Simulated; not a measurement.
# SrSO4: energies, forces and stress near the listed structure

Aim: see how energy, forces, stress and gap of SrSO4 answer to moves of single atoms, further strains and shifts, swapped elements. Nothing is relaxed unless a step says so.

Computed with an electronic-structure code (DFT PBE, scalar-relativistic, plane waves, PAW, unless a step's input says otherwise).

### 1 The starting structure

It takes space group F-43m (No. 216, cubic). The conventional cell has a = 7.223 Å, b = 7.223 Å, c = 7.223 Å, α = 90.00°, β = 90.00°, γ = 90.00°. Sr (site symmetry -43m) is surrounded by 12 O at 3.01 Å. Around S (site symmetry -43m) lie 4 O at 1.49 Å. O (site symmetry 3m) has 1 S at 1.49 Å as nearest neighbours.

Coordinates:

```xyz
6
Lattice="0.0000 3.6116 3.6116 3.6116 0.0000 3.6116 3.6116 3.6116 0.0000" Properties=species:S:1:pos:R:3 pbc="T T T"
Sr    3.6116    3.6116    3.6116
S     0.0000    0.0000    0.0000
O     6.3640    6.3640    6.3640
O     6.3640    4.4707    4.4707
O     4.4707    6.3640    4.4707
O     4.4707    4.4707    6.3640
```

The structure comes from the Materials Project (structure only).

### 2 A distortion of lower symmetry

The change: strain xx, yy, zz, yz, xz, xy = -1.4, -2.0, -2.0, +0.2, -4.0, -4.0 %; atoms moved by 0.03 Å root mean square, at most 0.04 Å.

input.yaml reads:

```yaml
crystal:
  lattice:
    - [-0.28892624, 3.5471835643, 3.5471835643]
    - [3.4151081568, -0.1374566587, 3.3957139829]
    - [3.4151081568, 3.3957139829, -0.1374566587]
  atoms:
    - { symbol: Sr, position: [0.5002487817, 0.497383645, 0.497383645] }
    - { symbol: S, position: [0.0059261744, 0.0014649692, 0.0014649692] }
    - { symbol: O, position: [0.8793645611, 0.8826482894, 0.8826482894] }
    - { symbol: O, position: [0.3532140168, 0.8848882342, 0.8848882342] }
    - { symbol: O, position: [0.880623233, 0.3490872418, 0.8845276204] }
    - { symbol: O, position: [0.880623233, 0.8845276204, 0.3490872418] }
basis:
  ecutwfc: 420
kpoints:
  mp_grid: { grid: [6, 6, 6] }
hamiltonian:
  xc: pbe
scf:
  occupations: { method: gaussian, width: 0.02 }
output:
  forces: true
  stress: true
  eigenvalues: true
```

### 3 Substitution of an element, cell strained: S → Se, first probe

input.yaml reads:

```yaml
crystal:
  lattice:
    - [0.0, 3.7749194914, 3.7749194914]
    - [3.7749194914, 0.0, 3.7749194914]
    - [3.7749194914, 3.7749194914, 0.0]
  atoms:
    - { symbol: Sr, position: [0.5, 0.5, 0.5] }
    - { symbol: Se, position: [0.0, 0.0, 0.0] }
    - { symbol: O, position: [0.881057, 0.881057, 0.881057] }
    - { symbol: O, position: [0.356829, 0.881057, 0.881057] }
    - { symbol: O, position: [0.881057, 0.356829, 0.881057] }
    - { symbol: O, position: [0.881057, 0.881057, 0.356829] }
basis:
  ecutwfc: 420
kpoints:
  mp_grid: { grid: [4, 4, 4] }
hamiltonian:
  xc: pbe
scf:
  occupations: { method: gaussian, width: 0.1 }
output:
  forces: true
  stress: true
  eigenvalues: true
```

### 4 Substitution of an element, cell strained: S → Se

Edit input.yaml of step 3 so:

```diff
@@ -15,3 +15,3 @@
 kpoints:
-  mp_grid: { grid: [4, 4, 4] }
+  mp_grid: { grid: [6, 6, 6] }
 hamiltonian:
@@ -19,3 +19,3 @@
 scf:
-  occupations: { method: gaussian, width: 0.1 }
+  occupations: { method: gaussian, width: 0.02 }
 output:
```

### 5 A distortion of lower symmetry

input.yaml reads:

```yaml
crystal:
  lattice:
    - [-0.07223156, 3.5160517619, 3.5160517619]
    - [3.5160517619, -0.07223156, 3.5160517619]
    - [3.5160517619, 3.5160517619, -0.07223156]
  atoms:
    - { symbol: Sr, position: [0.4834299771, 0.4834299771, 0.4834299771] }
    - { symbol: S, position: [-0.0234668346, -0.0234668346, -0.0234668346] }
    - { symbol: O, position: [0.8718818543, 0.8718818543, 0.8718818543] }
    - { symbol: O, position: [0.3306774655, 0.9187387688, 0.9187387688] }
    - { symbol: O, position: [0.9187387688, 0.3306774655, 0.9187387688] }
    - { symbol: O, position: [0.9187387688, 0.9187387688, 0.3306774655] }
basis:
  ecutwfc: 420
kpoints:
  mp_grid: { grid: [6, 6, 6] }
hamiltonian:
  xc: pbe
scf:
  occupations: { method: gaussian, width: 0.02 }
output:
  forces: true
  stress: true
  eigenvalues: true
  populations: true
```

### 6 A single atom displaced

input.yaml reads:

```yaml
crystal:
  lattice:
    - [0.0, 3.611578, 3.611578]
    - [3.611578, 0.0, 3.611578]
    - [3.611578, 3.611578, 0.0]
  atoms:
    - { symbol: Sr, position: [0.5, 0.5, 0.5] }
    - { symbol: S, position: [0.0, 0.0, 0.0] }
    - { symbol: O, position: [0.881057, 0.881057, 0.881057] }
    - { symbol: O, position: [0.356829, 0.881057, 0.881057] }
    - { symbol: O, position: [0.881057, 0.356829, 0.881057] }
    - { symbol: O, position: [0.8872869637, 0.8872869637, 0.3505990363] }
basis:
  ecutwfc: 420
kpoints:
  mp_grid: { grid: [6, 6, 6] }
hamiltonian:
  xc: pbe
scf:
  occupations: { method: gaussian, width: 0.02 }
output:
  forces: true
  stress: true
  eigenvalues: true
```

### 7 A change within a subgroup

input.yaml reads:

```yaml
crystal:
  lattice:
    - [0.0, 3.6520999052, 3.6520999052]
    - [3.7062735752, 0.0, 3.6520999052]
    - [3.7062735752, 3.6520999052, 0.0]
  atoms:
    - { symbol: Sr, position: [0.5, 0.5, 0.5] }
    - { symbol: S, position: [0.0, 0.0, 0.0] }
    - { symbol: O, position: [0.8749258402, 0.8762740054, 0.8986378536] }
    - { symbol: O, position: [0.3501623008, 0.8986378536, 0.8762740054] }
    - { symbol: O, position: [0.8762740054, 0.3501623008, 0.8749258402] }
    - { symbol: O, position: [0.8986378536, 0.8749258402, 0.3501623008] }
basis:
  ecutwfc: 420
kpoints:
  mp_grid: { grid: [6, 6, 6] }
hamiltonian:
  xc: pbe
scf:
  occupations: { method: gaussian, width: 0.02 }
output:
  forces: true
  stress: true
  eigenvalues: true
```

**Question.** What will these runs give? Wanted: for each run, case; energy; pressure; largest force.

The runs gave:

| step | case | energy (meV/atom) | pressure (GPa) | largest force (eV/Å) | gap on the mesh (eV) |
| --- | --- | --- | --- | --- | --- |
|  | listed cell, run earlier | 0 | 0.8 | 0.21 | 3.91 |
| 2 | a distortion of lower symmetry | +119.8 | 13.0 | 4.96 | 3.53 |
| 4 | substitution of an element, cell strained: S → Se | n/a | 15.8 | 5.81 | 3.44 |
| 5 | a distortion of lower symmetry | +982.5 | 22.0 | 32.30 | 1.83 |
| 6 | a single atom displaced | +4.3 | 1.9 | 1.56 | 3.89 |
| 7 | a change within a subgroup | +6.1 | -0.2 | 0.69 | 3.83 |

Energies are counted from the listed cell, with the smearing taken to zero. Other atoms or functionals have another zero of energy (n/a). 

**Reading.** The listed cell carries 0.8 GPa and forces up to 0.21 eV/Å at this level, so it is not this functional's equilibrium. No comparable point lies below the listed cell. The costliest is step 5, at 983 meV/atom. Among the distorted cells of the listed formula and level the largest force, 32.30 eV/Å, acts on S2 in step 5. Among the distorted cells of the listed formula and level the gap runs from 1.83 eV to 3.89 eV. Where forces pass 15 eV/Å atoms stand far too close, the PAW spheres overlap strongly and those numbers are rough.

The gaps are Kohn-Sham values of a semilocal functional, not quasiparticle or optical gaps. Such gaps usually fall short of the measured ones.

Timing: 7 timed runs behind this (PBE single point; inputs of 6 atoms) took 2.2 to 13 s of wall time each (median 7.2 s), on one thread (processor not recorded). The program was a development build.
